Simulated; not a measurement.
# Sn4C: from a guess to a relaxed structure, part 3 of 4

Aim: relax a trial structure of Sn4C and see where it ends.

DFT PBE, scalar-relativistic, plane waves, PAW. Earlier steps stand in the parts before.

### 4 Another rough relaxation

The end of the coarse run is made exact in the group found at a tolerance of 0.06 Å and reduced to its primitive cell.

Input file input.yaml:

```yaml
crystal:
  lattice:
    - [8.1917984862, 0.0, 0.0]
    - [0.0, 8.1917984862, 0.0]
    - [0.0, 0.0, 3.0124848347]
  atoms:
    - { symbol: Sn, position: [0.7254462696, 0.0, 0.0] }
    - { symbol: Sn, position: [0.2745537304, 0.0, 0.0] }
    - { symbol: Sn, position: [0.0, 0.7254462696, 0.0] }
    - { symbol: Sn, position: [0.0, 0.2745537304, 0.0] }
    - { symbol: C, position: [0.0, 0.0, 0.0] }
basis:
  ecutwfc: 420
kpoints:
  mp_grid: { grid: [2, 2, 6] }
hamiltonian:
  xc: pbe
scf:
  occupations: { method: gaussian, width: 0.1 }
  lower_state_search: "off"
output:
  forces: true
  stress: true
  eigenvalues: true
relax:
  adjacent_minimum: "off"
  f_tol: 0.04
  max_steps: 70
  cell: { stress_tol: 0.4 }
```

Started as:

```console
$ dft run input.yaml --threads 1 --pin off --max-ram 2560MiB --backend cpu --events-out ev --progress --plain --runs-dir out
```

What it wrote (excerpt; [...] marks lines left out):

```text
[...]
relax step   6: F+E_penalty+E_count = -24343.14262293 eV  Δ(F+E_penalty+E_count) = -8.691e-3 eV  max|allowed force component| = 2.193e-2 eV/Å  Δτ_max = 0.0000 Å  P = +0.003 GPa  Ω = 217.077 Å³  stress off target by 1.53e-1 GPa  SCF on the basis re-selected at this cell (its energy is not [...]
SCF converged after 7 iterations
Free energy (F): -24343.142623 eV
[...]
E sigma→0 (E₀):  -24343.134921 eV
[...]
    - [1.344090836740928e-34, 8.100213359131088, 0.0]
    - [0.0, 0.0, 3.308428795572228]
  atoms:
    - { symbol: Sn, position: [0.7295270345165165, 2.435279628440585e-19, 0.0] }
    - { symbol: Sn, position: [0.27047296548348354, 2.435279628440587e-19, 0.0] }
    - { symbol: Sn, position: [2.223516182489232e-19, 0.7295270345165165, 0.0] }
    - { symbol: Sn, position: [2.2235161824892336e-19, 0.27047296548348354, 0.0] }
    - { symbol: C, position: [2.223516182489227e-19, 2.435279628440585e-19, 0.0] }
```

It took 37 s on 1 thread of AMD EPYC 7R43 (Zen 3), shared host; peak memory 0.52 GiB.

### 5 Relaxation on the finer mesh

The end of the coarse run is made exact in the group found at a tolerance of 0.06 Å and reduced to its primitive cell.

Input file input.yaml:

```yaml
crystal:
  lattice:
    - [8.1002133591, 0.0, 0.0]
    - [0.0, 8.1002133591, 0.0]
    - [0.0, 0.0, 3.3084287956]
  atoms:
    - { symbol: Sn, position: [0.7295270345, 0.0, 0.0] }
    - { symbol: Sn, position: [0.2704729655, 0.0, 0.0] }
    - { symbol: Sn, position: [0.0, 0.7295270345, 0.0] }
    - { symbol: Sn, position: [0.0, 0.2704729655, 0.0] }
    - { symbol: C, position: [0.0, 0.0, 0.0] }
basis:
  ecutwfc: 420
kpoints:
  mp_grid: { grid: [6, 6, 12] }
hamiltonian:
  xc: pbe
scf:
  occupations: { method: gaussian, width: 0.1 }
output:
  forces: true
  stress: true
  eigenvalues: true
relax:
  adjacent_minimum: "off"
  f_tol: 0.01
  max_steps: 80
  cell: { stress_tol: 0.05 }
```

Started as:

```console
$ dft run input.yaml --threads 1 --pin off --max-ram 2560MiB --backend cpu --events-out ev --progress --plain --runs-dir out
```

What it wrote:

```text
Warning: RAYON_NUM_THREADS=1 ignored (pool sized by the plan → 1); use --threads N
Engine: dft, x86_64-unknown-linux-gnu
Pseudopotentials: kind: paw
Pseudopotential: Sn, paw, valence charge 14, recommended cutoff 420 eV (normal), Sn.paw
Pseudopotential: C, paw, valence charge 4, recommended cutoff 420 eV (normal), C.paw
Functional definition: PBE
  parameter kappa = 0.804
  parameter beta = 0.06672455060314922
  exchange = pbe_x(kappa = kappa, mu = beta*pi^2/3)
  correlation = pbe_c(beta = beta)
Crystal: 5 atoms, lattice volume = 217.077 Å³
Basis set: ecut = 420 eV, 4243 PW (Γ), exchange–correlation on 120×120×48 points (8 copies of the dense FFT grid, shifted against one another)
Bands: 36, of which v1, the nominal top of the filled ones, is band 30 counted from 1 (29 counted from 0)
Symmetry: 16 space group operations
Space group: P4/mmm (ITA 123), of the structure as read, at distance tolerance 6.0e-5 Å
k-points: 70 of 432
Non-local potential: Sn, projectors of the file, l = 0: 2, l = 1: 2, l = 2: 2, l = 3: 2
Non-local potential: C, projectors of the file, l = 0: 2, l = 1: 2, l = 2: 1
PAW form: soft (Blöchl's): semilocal exchange-correlation on the pseudo side does not see the compensation charge
PAW one-centre angular grid: Sn, 590 points (default); XC on 64 Gauss nodes
PAW one-centre angular grid: C, 110 points (default); XC on 64 Gauss nodes
Initial density: superposition of atomic densities (neutral atoms: chi_scale 0, normalization atom), corrected by the library's trained network
Initial wavefunctions: pseudopotential atomic-orbital guess
Functional: x = pbe(κ = 0.804, μ = 0.2195149727645171), c = pbe(β = 0.06672455060314922)
SCF iter   1: F=—  HF=-24343.230980 eV  |F-HF|=—  |Δ(HF+E_count)|=         —  Δρ=2.45e-3  dr2=1.91e-2  ethr=1.77e-3  ⟨swp⟩=7.5  Hψ=10797  notcnv=0
preconditioner: auto → LDOS  [metal: Δε(μ)=0.002 eV  Ē_g=17.900 eV  σ=0.100 eV  W_gap=0.01  n_scr=42 (ndim 8)  ℏωp=19.5 eV  f_vac=0.298  D(μ)=4.13/eV (n_scr^D=20)  β→1.0]
SCF iter   2: F=—  HF=-24343.235826 eV  |F-HF|=—  |Δ(HF+E_count)|=   4.85e-3  Δρ=1.36e-3  dr2=8.57e-3  ethr=3.18e-5  ⟨swp⟩=2.2  Hψ=5385  notcnv=0  defer=23
SCF iter   3: F=—  HF=-24343.235419 eV  |F-HF|=—  |Δ(HF+E_count)|=   4.07e-4  Δρ=6.70e-4  dr2=1.53e-3  ethr=1.43e-5  ⟨swp⟩=2.0  Hψ=4631  notcnv=0  defer=23
SCF iter   4: F=—  HF=-24343.235199 eV  |F-HF|=—  |Δ(HF+E_count)|=   2.19e-4  Δρ=2.27e-4  dr2=1.68e-4  ethr=2.54e-6  ⟨swp⟩=2.0  Hψ=4603  notcnv=0  defer=23
SCF iter   5: F=—  HF=-24343.235166 eV  |F-HF|=—  |Δ(HF+E_count)|=   3.32e-5  Δρ=5.61e-5  dr2=1.50e-5  ethr=2.80e-7  ⟨swp⟩=2.0  Hψ=4555  notcnv=0  defer=23
SCF iter   6: F=—  HF=-24343.235143 eV  |F-HF|=—  |Δ(HF+E_count)|=   2.30e-5  Δρ=1.36e-5  dr2=9.32e-7  ethr=2.50e-8  ⟨swp⟩=3.0  Hψ=4756  notcnv=0  defer=23
SCF iter   7: F=-24343.235143 eV  HF=-24343.235143 eV  |F-HF|=2.44e-9  |Δ(HF+E_count)|=   4.56e-8  Δρ=3.34e-6  dr2=2.27e-8  ethr=1.67e-10  ⟨swp⟩=8.7  Hψ=13147  notcnv=0
SCF 1 converged in 7 iterations: F = -24343.235143 eV  dr2 = 2.27e-8
relax step   1: F+E_penalty+E_count = -24343.23514318 eV  Δ(F+E_penalty+E_count) = +0.000e0 eV  max|allowed force component| = 5.113e-2 eV/Å  Δτ_max = 0.0000 Å  P = +0.476 GPa  Ω = 217.077 Å³  (7 SCF iters, dr2 threshold 1.00e-7 eV, accepted)
Crystal: 5 atoms, lattice volume = 225.745 Å³
Basis set: ecut = 420 eV, 4411 PW (Γ), exchange–correlation on 120×120×48 points (8 copies of the dense FFT grid, shifted against one another)
Initial density: handed on by an earlier stage of this run
Initial wavefunctions: those handed on with the density
iter 1 solved again at ethr=1.52e-5 eV; its pass at ethr=3.10e-3 eV (dr2=9.10e-3 eV) is discarded
SCF iter   1: F=—  HF=-24343.263281 eV  |F-HF|=—  |Δ(HF+E_count)|=         —  Δρ=1.49e-3  dr2=8.01e-3  ethr=1.52e-5  ⟨swp⟩=3.0  Hψ=15485  notcnv=0
preconditioner: auto → LDOS  [metal: Δε(μ)=0.047 eV  Ē_g=17.772 eV  σ=0.100 eV  W_gap=0.26  n_scr=38 (ndim 8)  ℏωp=19.1 eV  f_vac=0.306  D(μ)=2.59/eV (n_scr^D=8)  β→1.0]
SCF iter   2: F=—  HF=-24343.261999 eV  |F-HF|=—  |Δ(HF+E_count)|=   1.28e-3  Δρ=6.57e-4  dr2=1.90e-3  ethr=1.34e-5  ⟨swp⟩=2.0  Hψ=3226  notcnv=0
SCF iter   3: F=—  HF=-24343.261917 eV  |F-HF|=—  |Δ(HF+E_count)|=   8.25e-5  Δρ=1.92e-4  dr2=2.07e-4  ethr=3.16e-6  ⟨swp⟩=2.0  Hψ=2901  notcnv=0
SCF iter   4: F=—  HF=-24343.261906 eV  |F-HF|=—  |Δ(HF+E_count)|=   1.13e-5  Δρ=8.14e-5  dr2=1.92e-5  ethr=3.46e-7  ⟨swp⟩=2.3  Hψ=4678  notcnv=0
SCF iter   5: F=—  HF=-24343.261904 eV  |F-HF|=—  |Δ(HF+E_count)|=   2.01e-6  Δρ=3.08e-5  dr2=2.44e-6  ethr=3.20e-8  ⟨swp⟩=2.0  Hψ=4624  notcnv=0
SCF iter   6: F=-24343.261903 eV  HF=-24343.261903 eV  |F-HF|=7.10e-8  |Δ(HF+E_count)|=   2.59e-7  Δρ=6.59e-6  dr2=1.42e-7  ethr=8.33e-10  ⟨swp⟩=7.7  Hψ=10585  notcnv=0
the search or the solves at the SCF's close seem to have found levels that the self-consistency loop had missed (the run counts 7). By its estimate they hold under 1e-12 electrons; where the run keeps them, the occupations were computed again with them
SCF 2 converged in 6 iterations: F = -24343.261903 eV  dr2 = 1.42e-7
relax step   2: F+E_penalty+E_count = -24343.26190318 eV  Δ(F+E_penalty+E_count) = -2.676e-2 eV  max|allowed force component| = 2.055e-1 eV/Å  Δτ_max = 0.0004 Å  P = -0.184 GPa  Ω = 225.745 Å³  energy of the carried Pulay correction = -2.623e-3 eV  (6 SCF iters, dr2 threshold 5.00e-7 eV, accepted)
Crystal: 5 atoms, lattice volume = 237.269 Å³
Basis set: ecut = 420 eV, 4627 PW (Γ), exchange–correlation on 120×120×48 points (8 copies of the dense FFT grid, shifted against one another)
iter 1 solved again at ethr=1.78e-5 eV; its pass at ethr=3.10e-3 eV (dr2=1.07e-2 eV) is discarded
SCF iter   1: F=—  HF=-24343.265875 eV  |F-HF|=—  |Δ(HF+E_count)|=         —  Δρ=1.78e-3  dr2=1.25e-2  ethr=1.78e-5  ⟨swp⟩=2.2  Hψ=14024  notcnv=0
preconditioner: auto → LDOS  [metal: Δε(μ)=0.027 eV  Ē_g=17.757 eV  σ=0.100 eV  W_gap=0.15  n_scr=42 (ndim 8)  ℏωp=18.7 eV  f_vac=0.321  D(μ)=1.97/eV (n_scr^D=8)  β→1.0]
SCF iter   2: F=—  HF=-24343.268556 eV  |F-HF|=—  |Δ(HF+E_count)|=   2.68e-3  Δρ=1.99e-3  dr2=2.73e-2  ethr=1.78e-5  ⟨swp⟩=2.9  Hψ=4850  notcnv=0
SCF iter   3: F=—  HF=-24343.264172 eV  |F-HF|=—  |Δ(HF+E_count)|=   4.38e-3  Δρ=3.22e-4  dr2=3.94e-4  ethr=1.78e-5  ⟨swp⟩=3.4  Hψ=5131  notcnv=0
SCF iter   4: F=—  HF=-24343.264168 eV  |F-HF|=—  |Δ(HF+E_count)|=   3.14e-6  Δρ=5.92e-5  dr2=9.67e-6  ethr=6.57e-7  ⟨swp⟩=2.1  Hψ=3424  notcnv=0
SCF iter   5: F=—  HF=-24343.264173 eV  |F-HF|=—  |Δ(HF+E_count)|=   4.17e-6  Δρ=2.52e-5  dr2=1.68e-6  ethr=1.61e-8  ⟨swp⟩=2.1  Hψ=4591  notcnv=0
SCF iter   6: F=-24343.264173 eV  HF=-24343.264173 eV  |F-HF|=8.98e-9  |Δ(HF+E_count)|=   1.21e-8  Δρ=5.15e-6  dr2=7.00e-8  ethr=8.33e-10  ⟨swp⟩=8.7  Hψ=12163  notcnv=0
the search or the solves at the SCF's close seem to have found levels that the self-consistency loop had missed (the run counts 2). By its estimate they hold under 1e-12 electrons; where the run keeps them, the occupations were computed again with them
SCF 3 converged in 6 iterations: F = -24343.264173 eV  dr2 = 7.00e-8
relax step   3: F+E_penalty+E_count = -24343.26417258 eV  Δ(F+E_penalty+E_count) = -2.269e-3 eV  max|allowed force component| = 7.209e-2 eV/Å  Δτ_max = 0.0355 Å  P = -0.263 GPa  Ω = 237.269 Å³  energy of the carried Pulay correction = -5.956e-3 eV  (6 SCF iters, dr2 threshold 5.00e-7 eV, accepted)
Crystal: 5 atoms, lattice volume = 234.825 Å³
Basis set: ecut = 420 eV, 4555 PW (Γ), exchange–correlation on 120×120×48 points (8 copies of the dense FFT grid, shifted against one another)
iter 1 solved again at ethr=2.82e-6 eV; its pass at ethr=3.10e-3 eV (dr2=1.69e-3 eV) is discarded
SCF iter   1: F=—  HF=-24343.272749 eV  |F-HF|=—  |Δ(HF+E_count)|=         —  Δρ=6.57e-4  dr2=1.85e-3  ethr=2.82e-6  ⟨swp⟩=2.3  Hψ=15034  notcnv=0
preconditioner: auto → LDOS  [metal: Δε(μ)=0.009 eV  Ē_g=17.762 eV  σ=0.100 eV  W_gap=0.05  n_scr=42 (ndim 8)  ℏωp=18.8 eV  f_vac=0.319  D(μ)=1.90/eV (n_scr^D=8)  β→1.0]
SCF iter   2: F=—  HF=-24343.273036 eV  |F-HF|=—  |Δ(HF+E_count)|=   2.87e-4  Δρ=7.87e-4  dr2=3.41e-3  ethr=2.82e-6  ⟨swp⟩=2.7  Hψ=3316  notcnv=0
SCF iter   3: F=—  HF=-24343.272498 eV  |F-HF|=—  |Δ(HF+E_count)|=   5.39e-4  Δρ=9.30e-5  dr2=3.96e-5  ethr=2.82e-6  ⟨swp⟩=2.1  Hψ=3232  notcnv=0
SCF iter   4: F=—  HF=-24343.272509 eV  |F-HF|=—  |Δ(HF+E_count)|=   1.12e-5  Δρ=3.37e-5  dr2=3.38e-6  ethr=6.59e-8  ⟨swp⟩=2.8  Hψ=4734  notcnv=0
SCF iter   5: F=-24343.272508 eV  HF=-24343.272508 eV  |F-HF|=1.63e-7  |Δ(HF+E_count)|=   4.10e-7  Δρ=1.03e-5  dr2=4.05e-7  ethr=8.33e-10  ⟨swp⟩=8.5  Hψ=12216  notcnv=0
SCF 4 converged in 5 iterations: F = -24343.272508 eV  dr2 = 4.05e-7
relax step   4: F+E_penalty+E_count = -24343.27250816 eV  Δ(F+E_penalty+E_count) = -8.336e-3 eV  max|allowed force component| = 4.820e-2 eV/Å  Δτ_max = 0.0049 Å  P = -0.088 GPa  Ω = 234.825 Å³  energy of the carried Pulay correction = -5.264e-3 eV  (5 SCF iters, dr2 threshold 5.00e-7 eV, accepted)
Crystal: 5 atoms, lattice volume = 235.816 Å³
iter 1 solved again at ethr=3.15e-7 eV; its pass at ethr=3.10e-3 eV (dr2=1.89e-4 eV) is discarded
SCF iter   1: F=—  HF=-24343.273179 eV  |F-HF|=—  |Δ(HF+E_count)|=         —  Δρ=4.01e-4  dr2=3.06e-4  ethr=3.15e-7  ⟨swp⟩=3.2  Hψ=13575  notcnv=0
preconditioner: auto → LDOS  [metal: Δε(μ)=0.015 eV  Ē_g=17.770 eV  σ=0.100 eV  W_gap=0.09  n_scr=42 (ndim 8)  ℏωp=18.7 eV  f_vac=0.323  D(μ)=1.95/eV (n_scr^D=8)  β→1.0]
SCF iter   2: F=—  HF=-24343.273122 eV  |F-HF|=—  |Δ(HF+E_count)|=   5.72e-5  Δρ=1.14e-4  dr2=3.64e-5  ethr=3.15e-7  ⟨swp⟩=2.0  Hψ=4630  notcnv=0
SCF iter   3: F=—  HF=-24343.273123 eV  |F-HF|=—  |Δ(HF+E_count)|=   1.32e-6  Δρ=5.94e-5  dr2=1.46e-5  ethr=6.06e-8  ⟨swp⟩=2.1  Hψ=4639  notcnv=0
SCF iter   4: F=—  HF=-24343.273119 eV  |F-HF|=—  |Δ(HF+E_count)|=   3.93e-6  Δρ=2.38e-5  dr2=1.40e-6  ethr=2.43e-8  ⟨swp⟩=2.0  Hψ=4615  notcnv=0
SCF iter   5: F=-24343.273119 eV  HF=-24343.273119 eV  |F-HF|=1.51e-8  |Δ(HF+E_count)|=   4.09e-7  Δρ=4.49e-6  dr2=7.31e-8  ethr=2.42e-10  ⟨swp⟩=5.9  Hψ=13428  notcnv=0
SCF 5 converged in 5 iterations: F = -24343.273119 eV  dr2 = 7.31e-8
relax step   5: F+E_penalty+E_count = -24343.27311887 eV  Δ(F+E_penalty+E_count) = -6.107e-4 eV  max|allowed force component| = 4.518e-3 eV/Å  Δτ_max = 0.0102 Å  P = +0.010 GPa  Ω = 235.816 Å³  energy of the carried Pulay correction = -5.545e-3 eV  (5 SCF iters, dr2 threshold 1.45e-7 eV, accepted)
Initial wavefunctions: pseudopotential atomic-orbital guess (no wavefunctions were taken with the density)
iter 1 solved again at ethr=5.74e-7 eV; its pass at ethr=3.10e-3 eV (dr2=3.44e-4 eV) is discarded
SCF iter   1: F=—  HF=-24343.280028 eV  |F-HF|=—  |Δ(HF+E_count)|=         —  Δρ=1.40e-4  dr2=1.26e-5  ethr=5.74e-7  ⟨swp⟩=3.0  Hψ=16539  notcnv=0
preconditioner: auto → LDOS  [metal: Δε(μ)=0.013 eV  Ē_g=17.766 eV  σ=0.100 eV  W_gap=0.07  n_scr=42 (ndim 8)  ℏωp=18.7 eV  f_vac=0.323  D(μ)=1.96/eV (n_scr^D=8)  β→1.0]
SCF iter   2: F=—  HF=-24343.280072 eV  |F-HF|=—  |Δ(HF+E_count)|=   4.33e-5  Δρ=6.79e-5  dr2=1.96e-5  ethr=2.09e-8  ⟨swp⟩=2.3  Hψ=4670  notcnv=0
SCF iter   3: F=—  HF=-24343.280067 eV  |F-HF|=—  |Δ(HF+E_count)|=   4.47e-6  Δρ=2.36e-5  dr2=3.63e-6  ethr=2.09e-8  ⟨swp⟩=2.7  Hψ=4377  notcnv=0
SCF iter   4: F=—  HF=-24343.280057 eV  |F-HF|=—  |Δ(HF+E_count)|=   9.72e-6  Δρ=6.38e-6  dr2=1.32e-7  ethr=6.04e-9  ⟨swp⟩=2.0  Hψ=2842  notcnv=0
SCF iter   5: F=—  HF=-24343.280057 eV  |F-HF|=—  |Δ(HF+E_count)|=   3.87e-8  Δρ=8.44e-7  dr2=2.47e-9  ethr=2.20e-10  ⟨swp⟩=3.0  Hψ=5001  notcnv=0
SCF iter   6: F=—  HF=-24343.280057 eV  |F-HF|=—  |Δ(HF+E_count)|=  2.18e-10  Δρ=1.76e-7  dr2=7.06e-11  ethr=4.12e-12  ⟨swp⟩=2.1  Hψ=4550  notcnv=0
SCF iter   7: F=-24343.280057 eV  HF=-24343.280057 eV  |F-HF|=7.28e-12  |Δ(HF+E_count)|=  7.28e-12  Δρ=4.98e-8  dr2=9.66e-12  ethr=1.00e-12  ⟨swp⟩=5.7  Hψ=10090  notcnv=0
SCF 6 converged in 7 iterations: F = -24343.280057 eV  dr2 = 9.66e-12
relax step   6: F+E_penalty+E_count = -24343.28005731 eV  Δ(F+E_penalty+E_count) = -6.938e-3 eV  max|allowed force component| = 5.766e-3 eV/Å  Δτ_max = 0.0000 Å  P = +0.032 GPa  Ω = 235.816 Å³  stress off target by 4.20e-2 GPa  SCF on the basis re-selected at this cell (its energy is not comparable with the rows above)  (7 SCF iters)
basis re-selected at this cell: Δ(F+E_penalty+E_count) = -6.938e-3 eV, ΔP = +0.021 GPa vs the last step (what re-selecting the basis moved, of the pressure what is left beyond the Pulay correction that the steps carried, after the strain that the cell walked since its last selection, with what the two solves' SCF thresholds leave and, on support functions, any second-order correction that the steps lacked; it is no measure of the basis error at this ecutwfc). This SCF's stress stands 4.20e-2 GPa from its target on what of the cell is left free (relax.cell.stress_tol is 5.00e-2 GPa) and its largest allowed force component is 5.77e-3 eV/Å (relax.f_tol is 1.00e-2 eV/Å): within both
SCF converged after 7 iterations
Free energy (F): -24343.280057 eV
Harris-Foulkes:  -24343.280057 eV  (|F-HF|=7.28e-12)
Internal energy: -24343.270265 eV  (E = F + TS)
E sigma→0 (E₀):  -24343.275161 eV
Entropy (-TS):   -0.009793 eV (-1.959 meV/atom)
Fermi energy:    3.357623 eV
--- Per-component energies (eV) ---
  E_band       = -747.515595
  E_kinetic    = 826.880196
  E_local      = -8338.761848  (includes V_loc(G=0)·N_el)
  E_nonlocal   = -102.813189
  E_hartree    = 4362.629075
  E_xc         = -1574.435544
  E_vxc        = -437.757139  (∫ρ·V_xc dr)
  E_paw        = -16639.773324  (= ΣΔE_a)
  E_vpaw       = -1420.321615  (= ΣTr[D̂ρ^β])
  E_aug_tail   = 0.000004  (compensation charges beyond the density's cutoff)
  E_ewald      = -2876.995634
  E_smearing   = -0.009793  (= −TS)
  E_closure    = 0.000000  (closes the sum)
  Σ components = -24343.280057   (vs F -24343.280057, Δ=0.00e0)
--- Forces (eV/Å), atoms counted from 1 ---
  atom   1  Sn     0.00576615    -0.00000000     0.00000000
  atom   2  Sn    -0.00576615     0.00000000     0.00000000
  atom   3  Sn     0.00000000     0.00576615     0.00000000
  atom   4  Sn    -0.00000000    -0.00576615     0.00000000
  atom   5  C     -0.00000000    -0.00000000     0.00000000
  max |Σ_I F_I| component: 1.39e-17 eV/Å
--- Stress (GPa, compression-positive) ---
        0.026359       0.000000       0.000000
        0.000000       0.026359       0.000000
        0.000000       0.000000       0.042027
  P = ⅓ Tr σ = 0.0316 GPa (0.316 kbar)
--- Band table (eV; the first three rows and the last of 70) ---
  k-point 0: bands = ["-18.1872", "-18.1523", "-18.1485", "-18.1413", "-18.1413", "-18.0649", "-18.0646", "-18.0646", "-18.0557", "-18.0423", "-18.0423", "-18.0083", "-17.9742", "-17.9694", "-17.9694", "-17.9640", "-17.9281", "-17.9281", "-17.9073", "-17.8951", "-8.9154", "-4.8696", "-4.8696", "-2.9623", "-2.7947", "1.1111", "1.4581", "1.4581", "3.0023", "3.3832", "3.3832", "4.4677", "5.0873", "6.6175", "7.0103", "8.4144"]
  k-point 1: bands = ["-18.1861", "-18.1520", "-18.1424", "-18.1368", "-18.1368", "-18.0675", "-18.0644", "-18.0644", "-18.0501", "-18.0447", "-18.0447", "-18.0104", "-17.9770", "-17.9664", "-17.9664", "-17.9619", "-17.9303", "-17.9303", "-17.9094", "-17.8949", "-8.8718", "-4.8045", "-4.8045", "-2.8840", "-2.7358", "1.1841", "1.4958", "1.4958", "2.6972", "3.4576", "3.4576", "4.5795", "5.1651", "6.6969", "7.0871", "7.5388"]
  k-point 2: bands = ["-18.1838", "-18.1512", "-18.1253", "-18.1253", "-18.1249", "-18.0747", "-18.0636", "-18.0636", "-18.0514", "-18.0514", "-18.0360", "-18.0160", "-17.9847", "-17.9573", "-17.9573", "-17.9548", "-17.9363", "-17.9363", "-17.9151", "-17.8945", "-8.7480", "-4.6147", "-4.6147", "-2.6517", "-2.5630", "1.3959", "1.5992", "1.5992", "1.9755", "3.6762", "3.6762", "4.8404", "5.3926", "6.0713", "6.0713", "6.5372"]
  k-point 69: bands = ["-18.1647", "-18.1519", "-18.1046", "-18.0882", "-18.0882", "-18.0786", "-18.0786", "-18.0694", "-18.0694", "-18.0469", "-18.0392", "-18.0110", "-17.9980", "-17.9657", "-17.9657", "-17.9335", "-17.9126", "-17.9126", "-17.8972", "-17.8890", "-8.1439", "-3.6713", "-3.6713", "-0.7266", "-0.4547", "-0.2554", "1.2631", "1.2631", "1.3571", "1.3571", "2.3354", "3.2193", "4.0285", "5.5671", "5.5671", "7.0348"]
--- Relaxed structure (5 steps of the walk, 5 accepted, 1 SCFs on fresh bases) ---
  F+E_penalty+E_count = -24343.28005731 eV   max|allowed force component| = 5.766e-3 eV/Å   (the final SCF, on the basis selected at the relaxed cell)
  cell:  # Å, volume = 235.8159 Å³
    - [8.258978159195848, 1.1680942554689661e-33, 0.0]
    - [1.1680942554689661e-33, 8.258978159195848, 0.0]
    - [0.0, 0.0, 3.457167735595509]
  atoms:
    - { symbol: Sn, position: [0.7358391584636874, -1.472334538440557e-19, 0.0] }
    - { symbol: Sn, position: [0.26416084153631253, -1.4723345384405602e-19, 0.0] }
    - { symbol: Sn, position: [2.181732088780096e-19, 0.7358391584636874, 0.0] }
    - { symbol: Sn, position: [2.181732088780099e-19, 0.26416084153631253, 0.0] }
    - { symbol: C, position: [2.181732088780104e-19, -1.4723345384405595e-19, 0.0] }
```

Run time: 3.1 min. Hardware: 1 thread of AMD EPYC 7R43 (Zen 3), shared host; peak memory 0.79 GiB.

Relaxation path:

```csv
step,energy from step 1 (eV/cell),largest force component (eV/Å),pressure (GPa),volume (Å³)
1,0.0000,0.0511,0.48,217.08
2,-0.0268,0.2055,-0.18,225.75
3,-0.0290,0.0721,-0.26,237.27
4,-0.0374,0.0482,-0.09,234.83
5,-0.0380,0.0045,0.01,235.82
6,-0.0449,0.0058,0.03,235.82
```

Step 1 is the start. Step 6 repeats the geometry before it on a plane-wave basis chosen anew for that cell, so its energy need not be comparable with the rows above.

|  | before | after | change |
| --- | --- | --- | --- |
| a (Å) | 8.100 | 8.259 | +2.0 % |
| b (Å) | 8.100 | 8.259 | +2.0 % |
| c (Å) | 3.308 | 3.457 | +4.5 % |
| volume (Å³/atom) | 43.42 | 47.16 | +8.6 % |
| shortest distance (Å) | 2.191 | 2.182 | -0.4 % |
| space group (0.01 Å) | P4/mmm | P4/mmm | same |

The end holds layers, chains or molecules that no bond joins, and this functional has no dispersion term, so the space between them comes out too large.

The run keeps the 16 symmetry operations of the start, so it could not have lowered the symmetry.

[end of part 3 of 4]
